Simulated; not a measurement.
# CuO3: a trial structure relaxed, part 2 of 2

Where does CuO3 go from the start given, anti-Li3N type (P6/mmm, No. 191)?

DFT PBE, scalar-relativistic, plane waves, PAW.

## Step 4: The relaxation

File input.yaml:

```yaml
crystal:
  lattice:
    - [3.6671174994, 0.0, 0.0]
    - [-1.8335587497, 3.1758169131, 0.0]
    - [0.0, 0.0, 3.6761622316]
  atoms:
    - { symbol: Cu, position: [0.0, 0.0, 0.0], spin: 0.19 }
    - { symbol: O, position: [0.0, 0.0, 0.5], spin: 0.48 }
    - { symbol: O, position: [0.3333333333, 0.6666666667, 0.0], spin: 0.48 }
    - { symbol: O, position: [0.6666666667, 0.3333333333, 0.0], spin: 0.48 }
basis:
  ecutwfc: 420
kpoints:
  mp_grid: { grid: [12, 12, 12] }
hamiltonian:
  xc: pbe
scf:
  occupations: { method: gaussian, width: 0.1 }
output:
  forces: true
  stress: true
  eigenvalues: true
  populations: true
magnetization:
  spin_polarized: true
relax:
  adjacent_minimum: "off"
  f_tol: 0.01
  max_steps: 80
  cell: { stress_tol: 0.05 }
```

Started as:

```
$ dft run input.yaml --threads 1 --pin off --max-ram 2560MiB --backend cpu --events-out ev --progress --plain --runs-dir out
```

What it wrote, shortened:

```text
Warning: RAYON_NUM_THREADS=1 ignored (pool sized by the plan → 1); use --threads N
[...]
Pseudopotentials: kind: paw
Pseudopotential: Cu, paw, valence charge 19, recommended cutoff 420 eV (normal), Cu.paw
Pseudopotential: O, paw, valence charge 6, recommended cutoff 420 eV (normal), O.paw
Functional definition: PBE
[...]
Crystal: 4 atoms, lattice volume = 42.813 Å³
Basis set: ecut = 420 eV, 865 PW (Γ), exchange–correlation on 50×50×50 points (8 copies of the dense FFT grid, shifted against one another)
Bands: 24, of which v1, the nominal top of the filled ones, is band 19 counted from 1 (18 counted from 0)
Symmetry: 24 space group operations
Space group: P6/mmm (ITA 191), of the structure as read, at distance tolerance 3.5e-5 Å
Magnetic group: BNS 191.233 (UNI 1463), of the structure as read, at distance tolerance 3.5e-5 Å
k-points: 133 of 1728
[...]
Starting moments: Σ|m| = 1.63 μB on 4 of 4 sites
[...]
  F+E_penalty+E_count = -8317.00105092 eV   max|allowed force component| = 4.857e-16 eV/Å   (the final SCF, on the basis selected at the relaxed cell)
  cell:  # Å, volume = 42.7594 Å³
    - [3.668480588529956, 4.172318262024237e-33, 2.1871023147707695e-33]
    - [-1.834240294264978, 3.1769973829570306, -1.3193818117278768e-34]
    - [2.1924966755428475e-33, 1.1131136968140612e-33, 3.668837780022239]
  atoms:
    - { symbol: Cu, position: [3.7693679315764826e-35, 2.65611894270373e-35, 3.414197803157647e-35] }
    - { symbol: O, position: [9.202621895498226e-35, 1.4780892295424895e-34, 0.4999999999999999] }
    - { symbol: O, position: [0.33333333333333326, 0.6666666666666666, 2.1777875098063515e-34] }
    - { symbol: O, position: [0.6666666666666667, 0.33333333333333326, -3.388616900536586e-34] }
--- Löwdin populations: 4 sites ---
  site symbol       q [e]    m [muB]
     0     Cu     17.5703     0.0985
     1      O      6.4511     0.9574
     2      O      6.4128     0.2676
     3      O      6.4128     0.2676
  spilling = 0.004135 (of n_electrons = 37.000000)
```

It took 1.7 min on 1 thread of Intel Xeon Platinum 8259CL at 2.50GHz (Skylake/Cascade Lake), shared host; peak memory 0.53 GiB.

Relaxation path:

| step | E - E(step 1) (eV/cell) | largest force component (eV/Å) | pressure (GPa) | volume (Å³) |
| --- | --- | --- | --- | --- |
| 1 | 0.0000 | 0.0000 | -0.17 | 42.81 |
| 2 | -0.0002 | 0.0000 | -0.10 | 42.79 |
| 3 | -0.0005 | 0.0000 | 0.00 | 42.76 |
| 4 | -0.0001 | 0.0000 | -0.01 | 42.76 |

Step 1 is the start. Step 4 repeats the geometry before it on a plane-wave basis chosen anew for that cell, so its energy need not be comparable with the rows above.

|  | before | after | change |
| --- | --- | --- | --- |
| a (Å) | 3.667 | 3.668 | 0.0 % |
| b (Å) | 3.667 | 3.668 | 0.0 % |
| c (Å) | 3.676 | 3.669 | -0.2 % |
| volume (Å³/atom) | 10.70 | 10.69 | -0.1 % |
| shortest distance (Å) | 1.838 | 1.834 | -0.2 % |
| space group (0.01 Å) | P6/mmm | P6/mmm | same |

Forces and stress were held to the start's 24 operations: a distortion of lower symmetry was not tested.

By site:

```csv
atom,moment in the atom's sphere (μB),Löwdin electrons
Cu1,0.14,17.57
O2,0.77,6.45
O3,0.26,6.41
O4,0.26,6.41
```

The Löwdin counts miss 0.15 of the 37 electrons, which the atomic orbitals do not span, so they are no charges.

## Step 5: Results

The summary covers parts 1 to 2. Changes of volume or cell count from the first structure of part 1.

Formation energies count from the elements, computed with the same settings in runs not shown here.

```
                          quantity                                                                       value
                              cell  a = 3.668 Å, b = 3.668 Å, c = 3.669 Å, α = 90.00°, β = 90.00°, γ = 120.00°
                       space group                                                            P6/mmm (No. 191)
                            volume                                                               10.69 Å³/atom
                   gap on the mesh                                                                none (metal)
formation energy from the elements                                                              +0.772 eV/atom
                    largest moment                                                                     0.77 μB
```

What this shows: The space group stayed P6/mmm, and from the first guess the volume went from 9.27 to 10.69 Å³/atom. The formation energy of +0.77 eV/atom is positive, so the elements lie lower than this structure; another structure of the compound can lie lower.
